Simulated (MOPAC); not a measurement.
# C2H7InO (SMILES [CH3][InH][CH2]O) at PM6-DH+(4 orbitals) (COSMO toluene, active occupied 3, ci CISDT, root 1)

We compute a geometry optimisation of C2H7InO. Input form: an ASE script.

The results are computed with MOPAC 23.2.5.

2 further runs of the same task are left out: 1 that didn't finish, 1 set aside as unsound or not needed.

## Step 1: The molecule

The species is C2H7InO (11 atoms), meant as a singlet with charge 0. SMILES: `[CH3][InH][CH2]O`. All atoms were displaced at random from a relaxed shape. The run starts from this shape.

Bond lengths: C1–In2 2.123 Å, In2–C3 1.927 Å, C3–O4 1.258 Å, C1–H5 1.094 Å, C1–H6 1.213 Å, C1–H7 1.158 Å, In2–H8 1.187 Å, C3–H10 1.130 Å, O4–H11 1.130 Å. Some angles: C1–In2–C3 80.0°, In2–C3–O4 99.7°, C1–In2–H8 121.4°, C3–In2–H8 143.5°, In2–C1–H5 157.5°, In2–C1–H6 82.9°, In2–C1–H7 91.7°, In2–C3–H10 74.3°, O4–C3–H10 111.0°, C3–O4–H11 104.8°. A long bond or contact: C3–H9 1.330 Å.

## Step 2: A structure relaxation at PM6-DH+(4 orbitals) (COSMO toluene, active occupied 3, ci CISDT, root 1)

Contents of run.py:

```python
from ase.calculators.mopac import MOPAC
from ase.optimize import GPMin
from ase import Atoms

atoms = Atoms(
    ['C', 'In', 'C', 'O', 'H', 'H', 'H', 'H', 'H', 'H', 'H'],
    positions=[
        [-0.520773, 1.340417, 0.324612],
        [0.406832, 0.090170, -1.119136],
        [0.668120, -0.975863, 0.464155],
        [0.128000, -2.048569, 0.088976],
        [-0.718351, 1.773353, 1.309926],
        [-0.090425, 2.225279, -0.384211],
        [-1.562312, 1.178927, -0.154580],
        [0.025817, 0.053328, -2.242649],
        [1.084822, -1.172618, 1.711688],
        [1.693402, -0.855603, 0.003966],
        [-0.966848, -1.794108, -0.030541],
    ],
)
calc = MOPAC(label="job", method="PM6-DH+", task="1SCF GRADIENTS ITRY=100 MECI CISDT DAMP=0.5 PL EPS=2.37 CAMP-KING C.I.=(4,3) AUX(PRECISION=6) THREADS=1")
atoms.calc = calc
opt = GPMin(atoms, trajectory="opt.traj")
done = opt.run(fmax=0.1, steps=60)
print("converged:", done)
epot = atoms.get_potential_energy()
print(f"heat of formation: {epot:.6f} eV")
print("forces (eV/A):")
for sym, f in zip(atoms.get_chemical_symbols(), atoms.get_forces()):
    print(f"{sym:2s} {f[0]:10.5f} {f[1]:10.5f} {f[2]:10.5f}")
print("heat of formation (kcal/mol): %.4f" % (calc.get_final_heat_of_formation() / 0.0433641153))
print("final positions (A):")
for atom in atoms:
    print(f"{atom.symbol:2s} {atom.x:11.6f} {atom.y:11.6f} {atom.z:11.6f}")
```

On the command line:

```console
$ export ASE_MOPAC_COMMAND="mopac PREFIX.mop > /dev/null 2>&1"
$ python run.py
```

Log:

```text
Step          Energy          fmax
GPMin:    0        20.774103       66.838007
GPMin:    1         7.868599       15.413681
GPMin:    2         7.335307       16.044044
GPMin:    3         6.302443        8.861521
GPMin:    4         4.406701        4.881107
GPMin:    5         3.579164        3.264756
GPMin:    6         3.317483        8.456751
GPMin:    7         2.181503        2.251207
GPMin:    8         1.785847        1.687254
GPMin:    9         1.430699        2.901447
GPMin:   10         1.093216        2.784170
GPMin:   11         0.744325        1.377322
GPMin:   12         0.636217        0.985878
GPMin:   13         0.524672        1.841373
GPMin:   14         0.417103        1.571743
GPMin:   15         0.327546        1.754918
GPMin:   16         0.278192        0.493638
GPMin:   17         0.250782        0.426783
GPMin:   18         0.227642        0.336954
GPMin:   19         0.209423        0.303305
GPMin:   20         0.190304        0.287212
GPMin:   21         0.164886        0.351660
GPMin:   22         0.151904        0.348287
GPMin:   23         0.122546        0.533031
GPMin:   24         0.103242        0.449394
GPMin:   25         0.081975        0.511805
GPMin:   26         0.066857        0.287065
GPMin:   27         0.055426        0.211271
GPMin:   28         0.051694        0.161405
GPMin:   29         0.050120        0.124559
GPMin:   30         0.049052        0.101965
GPMin:   31         0.046760        0.140238
GPMin:   32         0.043085        0.118231
GPMin:   33         0.042289        0.081579
converged: True
heat of formation: 0.042289 eV
forces (eV/A):
C     0.00800   -0.07848   -0.02080
In    0.00670    0.01182    0.02791
C     0.01401   -0.00514   -0.04362
O    -0.05144    0.02299   -0.04598
H    -0.00297    0.06902   -0.00874
H    -0.04391    0.02351    0.03059
H     0.02844    0.03430   -0.03815
H    -0.01787    0.01413   -0.00313
H    -0.01013   -0.02849    0.01743
H     0.02379   -0.04129    0.02434
H     0.04538   -0.02239    0.06016
heat of formation (kcal/mol): 0.9752
final positions (A):
C    -0.778167    1.816578    0.144629
In    0.178248    0.253149   -0.951394
C     0.912227   -1.294218    0.381369
O     0.183111   -2.515354    0.277473
H    -0.519456    1.715766    1.190286
H    -0.439259    2.768886   -0.237739
H    -1.851037    1.727749    0.035783
H     0.407621    0.193620   -2.775829
H     0.896677   -0.929555    1.408610
H     1.926240   -1.561201    0.074006
H    -0.767922   -2.360708    0.425014
```

The calculator wrote job.mop:

```
PM6-DH+ 1SCF GRADIENTS ITRY=100 MECI CISDT DAMP=0.5 PL EPS=2.37 CAMP-KING C.I.=(4,3) AUX(PRECISION=6) THREADS=1 DISP RELSCF=0.0001 
Title: ASE calculation

 C  -0.7781668473000467 1 1.8165775521060397 1 0.1446285101736705 1
 In 0.17824831338513705 1 0.25314925344361305 1 -0.951394220996118 1
 C  0.9122274053863665 1 -1.2942178334322385 1 0.381368688078922 1
 O  0.18311128047941413 1 -2.5153535011925086 1 0.277472650167839 1
 H  -0.5194564054800191 1 1.7157662151028117 1 1.1902856260777679 1
 H  -0.43925923248242466 1 2.7688860863890903 1 -0.2377385025405204 1
 H  -1.851036516909877 1 1.7277485481750896 1 0.03578266204202857 1
 H  0.40762095272653853 1 0.19361950231469816 1 -2.7758292716260877 1
 H  0.8966768163042307 1 -0.929555245754306 1 1.4086102124487148 1
 H  1.92623971294666 1 -1.5612005035445444 1 0.07400590834942149 1
 H  -0.7679216925369093 1 -2.3607076382298 1 0.4250140719586774 1
```

It took 6.6 s on 1 thread of Arm Neoverse N1, shared host.

The path in brief:

```
step  energy from the first frame kept (eV)  largest force (eV/Å)
   0                                 0.0000               66.8380
   2                               -13.4388               16.0440
   4                               -16.3674                4.8811
   6                               -17.4566                8.4568
   8                               -18.9883                1.6873
  10                               -19.6809                2.7842
  12                               -20.1379                0.9859
  14                               -20.3570                1.5717
  16                               -20.4959                0.4936
  18                               -20.5465                0.3370
  20                               -20.5838                0.2872
  22                               -20.6222                0.3483
  24                               -20.6709                0.4494
  26                               -20.7072                0.2871
  28                               -20.7224                0.1614
  30                               -20.7251                0.1020
  32                               -20.7310                0.1182
  33                               -20.7318                0.0816
```

After the run. Bond lengths: C1–In2 2.135 Å, In2–C3 2.170 Å, C3–O4 1.426 Å, C1–H5 1.082 Å, C1–H6 1.081 Å, C1–H7 1.082 Å, In2–H8 1.840 Å, C3–H9 1.090 Å, C3–H10 1.093 Å, O4–H11 0.975 Å. Some angles: C1–In2–C3 111.0°, In2–C3–O4 113.1°, C1–In2–H8 126.1°, C3–In2–H8 122.9°, In2–C1–H5 108.7°, In2–C1–H6 108.8°, In2–C1–H7 109.4°, In2–C3–H9 109.6°, In2–C3–H10 108.4°, O4–C3–H9 110.4°.

The roots found:

```
excited state  energy (eV)    label
            1        4.537  triplet
            2        5.348  singlet
            3        5.926  triplet
            4        6.861  singlet
            5        7.149  triplet
            6        7.514  singlet
            7       10.842  triplet
            8       10.889  singlet
            9       11.357  singlet
           10       13.447  triplet
           11       13.738  singlet
           12       13.860  singlet
           13       13.804  triplet
           14       14.854  singlet
           15       20.114  singlet
```

## Step 3: What came out

At PM6-DH+(4 orbitals) (COSMO toluene, active occupied 3, ci CISDT, root 1):

| quantity | value |
| --- | --- |
| total energy at the end | -25.15641 Eh |
| dipole moment | 2.33 D |
| HOMO energy | -9.61 eV |
| LUMO energy | 1.66 eV |
| HOMO–LUMO gap | 11.27 eV |
| dispersion energy | -1.61 kJ/mol |
| heat of formation | 1.0 kcal/mol |
| lowest excitation energy within this active space | 4.54 eV |

**Reading.** At the final geometry: Bond lengths: C1–In2 2.135 Å, In2–C3 2.170 Å, C3–O4 1.426 Å, C1–H5 1.082 Å, C1–H6 1.081 Å, C1–H7 1.082 Å, In2–H8 1.840 Å, C3–H9 1.090 Å, C3–H10 1.093 Å, O4–H11 0.975 Å. Some angles: C1–In2–C3 111.0°, In2–C3–O4 113.1°, C1–In2–H8 126.1°, C3–In2–H8 122.9°, In2–C1–H5 108.7°, In2–C1–H6 108.8°, In2–C1–H7 109.4°, In2–C3–H9 109.6°, In2–C3–H10 108.4°, O4–C3–H9 110.4°. The optimisation took 33 steps and changed the energy by -20.732 eV.
